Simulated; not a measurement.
# Sr3B2: one candidate of a structure search, part 2 of 3

Aim: relax a trial structure of Sr3B2 and see where it ends.

DFT PBE, scalar-relativistic, plane waves, PAW.

### 4 Relaxation on the finer mesh

The end of the coarse run is made exact in the group found at a tolerance of 0.06 Å and reduced to its primitive cell.

Input file input.yaml:

```yaml
crystal:
  lattice:
    - [5.4015905461, 0.0, 0.0]
    - [-2.7007952731, 4.6779146338, 0.0]
    - [0.0, 0.0, 5.6048766197]
  atoms:
    - { symbol: Sr, position: [0.3333333333, 0.6666666667, 0.0] }
    - { symbol: Sr, position: [0.6666666667, 0.3333333333, 0.0] }
    - { symbol: Sr, position: [0.0, 0.0, 0.5] }
    - { symbol: B, position: [0.3333333333, 0.6666666667, 0.5] }
    - { symbol: B, position: [0.6666666667, 0.3333333333, 0.5] }
basis:
  ecutwfc: 420
kpoints:
  mp_grid: { grid: [12, 12, 8] }
hamiltonian:
  xc: pbe
scf:
  occupations: { method: gaussian, width: 0.1 }
output:
  forces: true
  stress: true
  eigenvalues: true
  write_density: true
  write_potential: true
  elf: true
  volumetric_format: npy
relax:
  adjacent_minimum: "off"
  f_tol: 0.01
  max_steps: 80
  cell: { stress_tol: 0.05 }
```

The run is started by

```sh
> dft run input.yaml --threads 1 --pin off --max-ram 2048MiB --backend cpu --events-out ev --progress --plain --runs-dir out
```

Output:

```text
Warning: RAYON_NUM_THREADS=1 ignored (pool sized by the plan → 1); use --threads N
Engine: dft, aarch64-unknown-linux-gnu
Pseudopotentials: kind: paw
Pseudopotential: Sr, paw, valence charge 10, recommended cutoff 420 eV (normal), Sr.paw
Pseudopotential: B, paw, valence charge 3, recommended cutoff 420 eV (normal), B.paw
Functional definition: PBE
  parameter kappa = 0.804
  parameter beta = 0.06672455060314922
  exchange = pbe_x(kappa = kappa, mu = beta*pi^2/3)
  correlation = pbe_c(beta = beta)
Crystal: 5 atoms, lattice volume = 141.625 Å³
Basis set: ecut = 420 eV, 2761 PW (Γ), exchange–correlation on 80×80×80 points (8 copies of the dense FFT grid, shifted against one another)
Bands: 23, of which v1, the nominal top of the filled ones, is band 18 counted from 1 (17 counted from 0)
Symmetry: 24 space group operations
Space group: P6/mmm (ITA 191), of the structure as read, at distance tolerance 5.2e-5 Å
k-points: 95 of 1152
Non-local potential: Sr, projectors of the file, l = 0: 3, l = 1: 2, l = 2: 2
Non-local potential: B, projectors of the file, l = 0: 2, l = 1: 2, l = 2: 1
PAW form: soft (Blöchl's): semilocal exchange-correlation on the pseudo side does not see the compensation charge
PAW one-centre angular grid: Sr, 110 points (default); XC on 64 Gauss nodes
PAW one-centre angular grid: B, 110 points (default); XC on 64 Gauss nodes
Initial density: superposition of atomic densities (neutral atoms: chi_scale 0, normalization atom), corrected by the library's trained network
Initial wavefunctions: pseudopotential atomic-orbital guess
Functional: x = pbe(κ = 0.804, μ = 0.2195149727645171), c = pbe(β = 0.06672455060314922)
SCF iter   1: F=—  HF=-10938.451224 eV  |F-HF|=—  |Δ(HF+E_count)|=         —  Δρ=4.57e-3  dr2=1.08e-1  ethr=1.77e-3  ⟨swp⟩=9.6  Hψ=14145  notcnv=0
preconditioner: auto → Kerker (q_TF=auto, 2.171 Å⁻¹)  [metal: Δε(μ)=0.007 eV  Ē_g=3.586 eV  σ=0.100 eV  W_gap=0.04  n_scr=20 (ndim 8)  ℏωp=10.8 eV  f_vac=0.000  D(μ)=3.92/eV (n_scr^D=20)]
SCF iter   2: F=—  HF=-10938.436860 eV  |F-HF|=—  |Δ(HF+E_count)|=   1.44e-2  Δρ=2.81e-3  dr2=4.13e-2  ethr=2.99e-4  ⟨swp⟩=1.6  Hψ=3099  notcnv=0  defer=16
SCF iter   3: F=—  HF=-10938.427141 eV  |F-HF|=—  |Δ(HF+E_count)|=   9.72e-3  Δρ=8.04e-4  dr2=2.97e-3  ethr=1.15e-4  ⟨swp⟩=2.1  Hψ=2609  notcnv=0  defer=16
SCF iter   4: F=—  HF=-10938.426393 eV  |F-HF|=—  |Δ(HF+E_count)|=   7.49e-4  Δρ=1.40e-4  dr2=6.69e-5  ethr=8.26e-6  ⟨swp⟩=2.3  Hψ=3106  notcnv=0  defer=16
SCF iter   5: F=—  HF=-10938.426380 eV  |F-HF|=—  |Δ(HF+E_count)|=   1.28e-5  Δρ=4.66e-5  dr2=4.94e-6  ethr=1.86e-7  ⟨swp⟩=2.8  Hψ=4044  notcnv=0  defer=31
SCF iter   6: F=—  HF=-10938.426380 eV  |F-HF|=—  |Δ(HF+E_count)|=   3.67e-7  Δρ=1.25e-5  dr2=2.25e-7  ethr=1.37e-8  ⟨swp⟩=2.5  Hψ=3294  notcnv=0  defer=31
SCF iter   7: F=-10938.426380 eV  HF=-10938.426380 eV  |F-HF|=2.95e-9  |Δ(HF+E_count)|=   6.24e-9  Δρ=2.67e-6  dr2=1.49e-8  ethr=2.78e-10  ⟨swp⟩=14.1  Hψ=18336  notcnv=0
SCF 1 converged in 7 iterations: F = -10938.426380 eV  dr2 = 1.49e-8
relax step   1: F+E_penalty+E_count = -10938.42637963 eV  Δ(F+E_penalty+E_count) = +0.000e0 eV  max|allowed force component| = 2.998e-16 eV/Å  Δτ_max = 0.0000 Å  P = +0.060 GPa  Ω = 141.625 Å³  (7 SCF iters, dr2 threshold 1.00e-7 eV, accepted)
Crystal: 5 atoms, lattice volume = 142.045 Å³
Basis set: ecut = 420 eV, 2773 PW (Γ), exchange–correlation on 80×80×80 points (8 copies of the dense FFT grid, shifted against one another)
Initial density: handed on by an earlier stage of this run
Initial wavefunctions: those handed on with the density
iter 1 solved again at ethr=2.25e-7 eV; its pass at ethr=3.10e-3 eV (dr2=8.10e-5 eV) is discarded
SCF iter   1: F=—  HF=-10938.426348 eV  |F-HF|=—  |Δ(HF+E_count)|=         —  Δρ=1.52e-4  dr2=8.01e-5  ethr=2.25e-7  ⟨swp⟩=3.3  Hψ=14719  notcnv=0
preconditioner: auto → Kerker (q_TF=auto, 2.170 Å⁻¹)  [metal: Δε(μ)=0.010 eV  Ē_g=3.529 eV  σ=0.100 eV  W_gap=0.05  n_scr=20 (ndim 8)  ℏωp=10.8 eV  f_vac=0.000  D(μ)=3.73/eV (n_scr^D=20)]
SCF iter   2: F=—  HF=-10938.426327 eV  |F-HF|=—  |Δ(HF+E_count)|=   2.09e-5  Δρ=6.97e-5  dr2=1.67e-5  ethr=2.22e-7  ⟨swp⟩=1.7  Hψ=2293  notcnv=0
SCF iter   3: F=—  HF=-10938.426324 eV  |F-HF|=—  |Δ(HF+E_count)|=   3.72e-6  Δρ=1.40e-5  dr2=5.78e-7  ethr=4.64e-8  ⟨swp⟩=2.0  Hψ=2406  notcnv=0
iter 4 did not close the SCF: its close was put off for the readings that it lacked (scf_convergence_deferred on its scf_iter line)
SCF iter   4: F=-10938.426324 eV  HF=-10938.426324 eV  |F-HF|=9.13e-9  |Δ(HF+E_count)|=   6.37e-9  Δρ=3.61e-6  dr2=2.48e-8  ethr=1.60e-9  ⟨swp⟩=2.3  Hψ=2994  notcnv=0
iter 5 did not close the SCF: its close was put off for the readings that it lacked (scf_convergence_deferred on its scf_iter line)
SCF iter   5: F=-10938.426324 eV  HF=-10938.426324 eV  |F-HF|=5.26e-10  |Δ(HF+E_count)|=   2.45e-9  Δρ=6.17e-7  dr2=1.00e-9  ethr=6.90e-11  ⟨swp⟩=2.2  Hψ=3394  notcnv=0
SCF iter   6: F=-10938.426324 eV  HF=-10938.426324 eV  |F-HF|=9.09e-12  |Δ(HF+E_count)|=  6.91e-11  Δρ=1.47e-7  dr2=4.84e-11  ethr=2.79e-12  ⟨swp⟩=6.0  Hψ=13284  notcnv=0
SCF 2 converged in 6 iterations: F = -10938.426324 eV  dr2 = 4.84e-11
relax step   2: F+E_penalty+E_count = -10938.42632353 eV  Δ(F+E_penalty+E_count) = +5.610e-5 eV  max|allowed force component| = 2.220e-16 eV/Å  Δτ_max = 0.0000 Å  P = -0.044 GPa  Ω = 142.045 Å³  energy of the carried Pulay correction = -6.042e-5 eV  (6 SCF iters, accepted)
Crystal: 5 atoms, lattice volume = 141.876 Å³
iter 1 solved again at ethr=7.49e-8 eV; its pass at ethr=3.10e-3 eV (dr2=2.70e-5 eV) is discarded
SCF iter   1: F=—  HF=-10938.426418 eV  |F-HF|=—  |Δ(HF+E_count)|=         —  Δρ=8.21e-5  dr2=2.65e-5  ethr=7.49e-8  ⟨swp⟩=3.4  Hψ=14782  notcnv=0
preconditioner: auto → Kerker (q_TF=auto, 2.171 Å⁻¹)  [metal: Δε(μ)=0.007 eV  Ē_g=3.536 eV  σ=0.100 eV  W_gap=0.04  n_scr=20 (ndim 8)  ℏωp=10.8 eV  f_vac=0.000  D(μ)=3.75/eV (n_scr^D=20)]
SCF iter   2: F=—  HF=-10938.426404 eV  |F-HF|=—  |Δ(HF+E_count)|=   1.40e-5  Δρ=3.68e-5  dr2=5.41e-6  ethr=7.35e-8  ⟨swp⟩=1.7  Hψ=2291  notcnv=0
SCF iter   3: F=—  HF=-10938.426402 eV  |F-HF|=—  |Δ(HF+E_count)|=   1.07e-6  Δρ=7.48e-6  dr2=1.73e-7  ethr=1.50e-8  ⟨swp⟩=2.0  Hψ=2417  notcnv=0
iter 4 did not close the SCF: its close was put off for the readings that it lacked (scf_convergence_deferred on its scf_iter line)
SCF iter   4: F=-10938.426402 eV  HF=-10938.426402 eV  |F-HF|=2.07e-9  |Δ(HF+E_count)|=   5.44e-9  Δρ=1.98e-6  dr2=6.16e-9  ethr=4.81e-10  ⟨swp⟩=2.7  Hψ=3469  notcnv=0
iter 5 did not close the SCF: its close was put off for the readings that it lacked (scf_convergence_deferred on its scf_iter line)
SCF iter   5: F=-10938.426402 eV  HF=-10938.426402 eV  |F-HF|=1.56e-10  |Δ(HF+E_count)|=  3.80e-10  Δρ=3.01e-7  dr2=2.79e-10  ethr=1.71e-11  ⟨swp⟩=2.3  Hψ=3395  notcnv=0
SCF iter   6: F=-10938.426402 eV  HF=-10938.426402 eV  |F-HF|=5.46e-12  |Δ(HF+E_count)|=  1.27e-11  Δρ=7.52e-8  dr2=1.40e-11  ethr=1.00e-12  ⟨swp⟩=5.8  Hψ=12170  notcnv=0
SCF 3 converged in 6 iterations: F = -10938.426402 eV  dr2 = 1.40e-11
relax step   3: F+E_penalty+E_count = -10938.42640245 eV  Δ(F+E_penalty+E_count) = -7.892e-5 eV  max|allowed force component| = 1.036e-16 eV/Å  Δτ_max = 0.0000 Å  P = +0.003 GPa  Ω = 141.876 Å³  energy of the carried Pulay correction = -3.581e-5 eV  (6 SCF iters, accepted)
Initial wavefunctions: pseudopotential atomic-orbital guess (no wavefunctions were taken with the density)
iter 1 solved again at ethr=5.46e-7 eV; its pass at ethr=3.10e-3 eV (dr2=1.97e-4 eV) is discarded
SCF iter   1: F=—  HF=-10938.426447 eV  |F-HF|=—  |Δ(HF+E_count)|=         —  Δρ=1.88e-6  dr2=3.64e-9  ethr=5.46e-7  ⟨swp⟩=3.9  Hψ=20172  notcnv=0
eigensolver tolerance schedule: the retry pair's looser diagonalisation over-reported the residual by 54071.05 of it (diagonalisation noise at an unbounded share of the residual, at the tolerance the schedule requests for it); recorded, not acted on — ethr = c·dr2/N_el stays at c = 1.0e-1
SCF iter   2: F=—  HF=-10938.426440 eV  |F-HF|=—  |Δ(HF+E_count)|=   7.89e-6  Δρ=1.07e-6  dr2=6.45e-10  ethr=1.01e-11  ⟨swp⟩=4.8  Hψ=7159  notcnv=0
SCF iter   3: F=—  HF=-10938.426440 eV  |F-HF|=—  |Δ(HF+E_count)|=   1.67e-9  Δρ=7.26e-7  dr2=2.57e-10  ethr=1.79e-12  ⟨swp⟩=1.1  Hψ=2194  notcnv=0
iter 4 did not close the SCF: its close was put off for the readings that it lacked (scf_convergence_deferred on its scf_iter line)
SCF iter   4: F=-10938.426440 eV  HF=-10938.426440 eV  |F-HF|=1.82e-12  |Δ(HF+E_count)|=   1.56e-9  Δρ=6.90e-8  dr2=4.41e-12  ethr=1.00e-12  ⟨swp⟩=2.4  Hψ=3260  notcnv=0
iter 5 did not close the SCF: its close was put off for the readings that it lacked (scf_convergence_deferred on its scf_iter line)
SCF iter   5: F=-10938.426440 eV  HF=-10938.426440 eV  |F-HF|=5.46e-12  |Δ(HF+E_count)|=    0.00e0  Δρ=1.71e-8  dr2=4.50e-13  ethr=1.00e-12  ⟨swp⟩=1.0  Hψ=2185  notcnv=0
iter 6 did not close the SCF: its close was put off for the readings that it lacked (scf_convergence_deferred on its scf_iter line)
SCF iter   6: F=-10938.426440 eV  HF=-10938.426440 eV  |F-HF|=9.09e-12  |Δ(HF+E_count)|=  7.28e-12  Δρ=3.43e-9  dr2=4.54e-14  ethr=1.00e-12  ⟨swp⟩=1.0  Hψ=2185  notcnv=0
iter 7 did not close the SCF: its close was put off for the readings that it lacked (scf_convergence_deferred on its scf_iter line)
SCF iter   7: F=-10938.426440 eV  HF=-10938.426440 eV  |F-HF|=3.64e-12  |Δ(HF+E_count)|=  1.82e-12  Δρ=1.36e-9  dr2=4.06e-15  ethr=1.00e-12  ⟨swp⟩=1.0  Hψ=2185  notcnv=0
SCF iter   8: F=-10938.426440 eV  HF=-10938.426440 eV  |F-HF|=0.00e0  |Δ(HF+E_count)|=  1.82e-12  Δρ=5.89e-10  dr2=6.41e-16  ethr=1.00e-12  ⟨swp⟩=3.2  Hψ=7704  notcnv=0
SCF 4 converged in 8 iterations: F = -10938.426440 eV  dr2 = 6.41e-16
relax step   4: F+E_penalty+E_count = -10938.42643953 eV  Δ(F+E_penalty+E_count) = -3.708e-5 eV  max|allowed force component| = 1.258e-16 eV/Å  Δτ_max = 0.0000 Å  P = +0.004 GPa  Ω = 141.876 Å³  stress off target by 7.79e-3 GPa  SCF on the basis re-selected at this cell (its energy is not comparable with the rows above)  (8 SCF iters)
basis re-selected at this cell: Δ(F+E_penalty+E_count) = -3.708e-5 eV, ΔP = +0.000 GPa vs the last step (what re-selecting the basis moved, of the pressure what is left beyond the Pulay correction that the steps carried, after the strain that the cell walked since its last selection, with what the two solves' SCF thresholds leave and, on support functions, any second-order correction that the steps lacked; it is no measure of the basis error at this ecutwfc). This SCF's stress stands 7.79e-3 GPa from its target on what of the cell is left free (relax.cell.stress_tol is 5.00e-2 GPa) and its largest allowed force component is 1.26e-16 eV/Å (relax.f_tol is 1.00e-2 eV/Å): within both
SCF converged after 8 iterations
Free energy (F): -10938.426440 eV
Harris-Foulkes:  -10938.426440 eV  (|F-HF|=0.00e0)
Internal energy: -10938.407714 eV  (E = F + TS)
E sigma→0 (E₀):  -10938.417077 eV
Entropy (-TS):   -0.018725 eV (-3.745 meV/atom)
Fermi energy:    6.710240 eV
--- Per-component energies (eV) ---
  E_band       = -322.667851
  E_kinetic    = 810.332169
  E_local      = -2123.937335  (includes V_loc(G=0)·N_el)
  E_nonlocal   = 634.816104
  E_hartree    = 517.094223
  E_xc         = -575.950040
  E_vxc        = -551.606197  (∫ρ·V_xc dr)
  E_paw        = -8240.565437  (= ΣΔE_a)
  E_vpaw       = -126.461033  (= ΣTr[D̂ρ^β])
  E_aug_tail   = -0.000006  (compensation charges beyond the density's cutoff)
  E_ewald      = -1960.197393
  E_smearing   = -0.018725  (= −TS)
  E_closure    = -0.000000  (closes the sum)
  Σ components = -10938.426440   (vs F -10938.426440, Δ=0.00e0)
--- Forces (eV/Å), atoms counted from 1 ---
  atom   1  Sr    -0.00000000    -0.00000000     0.00000000
  atom   2  Sr     0.00000000     0.00000000     0.00000000
  atom   3  Sr    -0.00000000     0.00000000     0.00000000
  atom   4  B     -0.00000000    -0.00000000     0.00000000
  atom   5  B      0.00000000     0.00000000     0.00000000
  max |Σ_I F_I| component: 1.11e-16 eV/Å
--- Stress (GPa, compression-positive) ---
        0.007792       0.000000       0.000000
        0.000000       0.007792       0.000000
        0.000000       0.000000      -0.004474
  P = ⅓ Tr σ = 0.0037 GPa (0.037 kbar)
--- Band table (eV; the first three rows and the last of 95) ---
  k-point 0: bands = ["-29.4325", "-29.1384", "-28.4846", "-12.0287", "-12.0287", "-11.2974", "-11.0267", "-11.0267", "-10.9513", "-10.5389", "-10.4767", "-10.4767", "-0.1830", "2.8314", "4.9504", "5.5560", "5.5560", "6.3329", "7.7872", "7.7872", "8.5180", "8.5180", "8.6686"]
  k-point 1: bands = ["-29.4324", "-29.1384", "-28.4846", "-12.0285", "-12.0285", "-11.2974", "-11.0257", "-11.0257", "-10.9523", "-10.5426", "-10.4777", "-10.4777", "-0.1117", "2.8990", "4.8662", "5.4760", "5.4760", "6.2460", "7.7844", "7.7844", "8.3783", "8.7131", "8.7131"]
  k-point 2: bands = ["-29.4324", "-29.1383", "-28.4847", "-12.0282", "-12.0282", "-11.2974", "-11.0233", "-11.0233", "-10.9547", "-10.5515", "-10.4801", "-10.4801", "0.0762", "3.0787", "4.5636", "5.3080", "5.3080", "6.1844", "7.7558", "7.7827", "7.7827", "8.5519", "8.5519"]
  k-point 94: bands = ["-29.2877", "-29.2877", "-28.4843", "-12.1776", "-11.5326", "-11.5326", "-11.1425", "-11.1425", "-10.8486", "-10.5541", "-10.4863", "-10.4863", "1.6484", "1.6484", "4.3684", "5.3573", "5.3573", "6.2047", "7.2270", "7.2270", "8.2754", "8.2754", "9.0827"]
--- Relaxed structure (3 steps of the walk, 3 accepted, 1 SCFs on fresh bases) ---
  F+E_penalty+E_count = -10938.42643953 eV   max|allowed force component| = 1.258e-16 eV/Å   (the final SCF, on the basis selected at the relaxed cell)
  cell:  # Å, volume = 141.8762 Å³
    - [5.403912380527508, 2.8879872886197282e-11, 0.0]
    - [-2.7019561902887648, 4.679925401347622, 0.0]
    - [0.0, 0.0, 5.609992700021411]
  atoms:
    - { symbol: Sr, position: [0.3333333333333333, 0.6666666666666667, 0.0] }
    - { symbol: Sr, position: [0.6666666666666667, 0.33333333333333337, 0.0] }
    - { symbol: Sr, position: [-4.224745872995562e-35, -2.744712968846569e-35, 0.5] }
    - { symbol: B, position: [0.3333333333333333, 0.6666666666666667, 0.5] }
    - { symbol: B, position: [0.6666666666666667, 0.33333333333333337, 0.5] }
```

Wall time 64 s (1 thread of Arm Neoverse V2, shared host); peak memory 0.53 GiB.

Step by step:

```
step  energy from step 1 (eV/cell)  largest force component (eV/Å)  pressure (GPa)  volume (Å³)
   1                        0.0000                          0.0000            0.06       141.63
   2                        0.0001                          0.0000           -0.04       142.05
   3                        0.0000                          0.0000            0.00       141.88
   4                       -0.0001                          0.0000            0.00       141.88
```

Step 1 is the start. Step 4 repeats the geometry before it on a plane-wave basis chosen anew for that cell, so its energy need not be comparable with the rows above.

|  | before | after | change |
| --- | --- | --- | --- |
| a (Å) | 5.402 | 5.404 | 0.0 % |
| b (Å) | 5.402 | 5.404 | 0.0 % |
| c (Å) | 5.605 | 5.610 | +0.1 % |
| volume (Å³/atom) | 28.33 | 28.38 | +0.2 % |
| shortest distance (Å) | 2.802 | 2.805 | +0.1 % |
| space group (0.01 Å) | P6/mmm | P6/mmm | same |

The run keeps the 24 symmetry operations of the start, so it could not have lowered the symmetry.

Density in a lattice plane of the grid's cell (edges 5.40 and 5.40 Å, at 0.500 of the third edge), which holds Sr and B.

Values in e/Å³, 12 rows by 12 columns:
```
2.61 1.44 0.26 0.08 0.12 0.16 0.16 0.12 0.08 0.22 1.39 2.65
0.91 0.26 0.10 0.15 0.29 0.37 0.28 0.15 0.10 0.22 0.86 1.39
0.12 0.08 0.15 0.36 0.53 0.53 0.36 0.15 0.08 0.12 0.22 0.22
0.08 0.12 0.29 0.53 0.35 0.51 0.28 0.12 0.08 0.08 0.10 0.08
0.10 0.16 0.37 0.53 0.51 0.37 0.16 0.10 0.12 0.15 0.15 0.12
0.11 0.16 0.28 0.36 0.28 0.16 0.11 0.16 0.28 0.36 0.28 0.16
0.10 0.12 0.15 0.15 0.12 0.10 0.16 0.37 0.51 0.53 0.37 0.16
0.08 0.08 0.10 0.08 0.08 0.12 0.28 0.51 0.35 0.53 0.29 0.12
0.12 0.22 0.22 0.12 0.08 0.15 0.36 0.53 0.53 0.36 0.15 0.08
0.91 1.39 0.86 0.22 0.10 0.15 0.28 0.37 0.29 0.15 0.10 0.26
2.61 2.65 1.39 0.22 0.08 0.12 0.16 0.16 0.12 0.08 0.26 1.44
1.26 2.61 0.91 0.12 0.08 0.10 0.11 0.10 0.08 0.12 0.91 2.61
```
Columns run along the first of these edges and rows up along the second, over one cell in 12 and 12 even steps from the bottom left corner. Atoms in the plane (fractional): Sr at (1.00, 1.00), B at (0.33, 0.67), B at (0.67, 0.33).

ELF in the same plane.

Ten even steps from ' ' (0.00) to '@' (0.86):
```
--##@@@@**..  ..--==++++++====::..  ::##@@@@**--
@@@@@@**::  ..--++**######**++::..  --%%@@@@%%%%
@@%%++..  ::==##%%%%%%%%%%##++--..  --##@@@@@@@@
**--....::++##%%%%####%%%%%%**--..  ::++##%%%%##
    ..--**%%%%##==--==##%%%%**--..    ..------..
  ..--++%%%%**::    --##%%##++::..              
::--++##%%##--    ..++%%%%**==::::..............
--==**%%%%##--..::++%%%%##++------============--
==++**%%%%##****##%%%%##++====++**##########++==
==++**%%%%%%%%%%%%%%**++==++**%%%%%%%%%%%%%%**++
====++##########**++====++##%%%%##****##%%%%**++
----============------++##%%%%++::..--##%%%%**==
::..............::::==**%%%%++..    --##%%##++--
                ..::++##%%##--    ::**%%%%++--..
  ..------..    ..--**%%%%##==--==##%%%%**--..  
**##%%%%##++::  ..--**%%%%%%####%%%%##++::....--
@@@@@@@@@@##--  ..--++##%%%%%%%%%%##==::  ..++%%
@@%%%%@@@@%%--  ..::++**######**++--..  ::**@@@@
----**@@@@##::  ..::====++++++==--..  ..**@@@@##
  ::##@@@@==    ..::--======--::..    ==@@@@##::
```
Columns run along the first of these edges and rows up along the second, over one cell in 24 and 20 even steps from the bottom left corner. Atoms in the plane (fractional): Sr at (1.00, 1.00), B at (0.33, 0.67), B at (0.67, 0.33).

Both are smooth fields of the valence electrons: close to the nuclei they are not physical.

The highest ELF values outside the cores: 0.94 between the atoms, 2.8 Å from Sr; 0.89 in the shell around B, 0.9 Å from B.

(Part 2 of 3 ends here.)
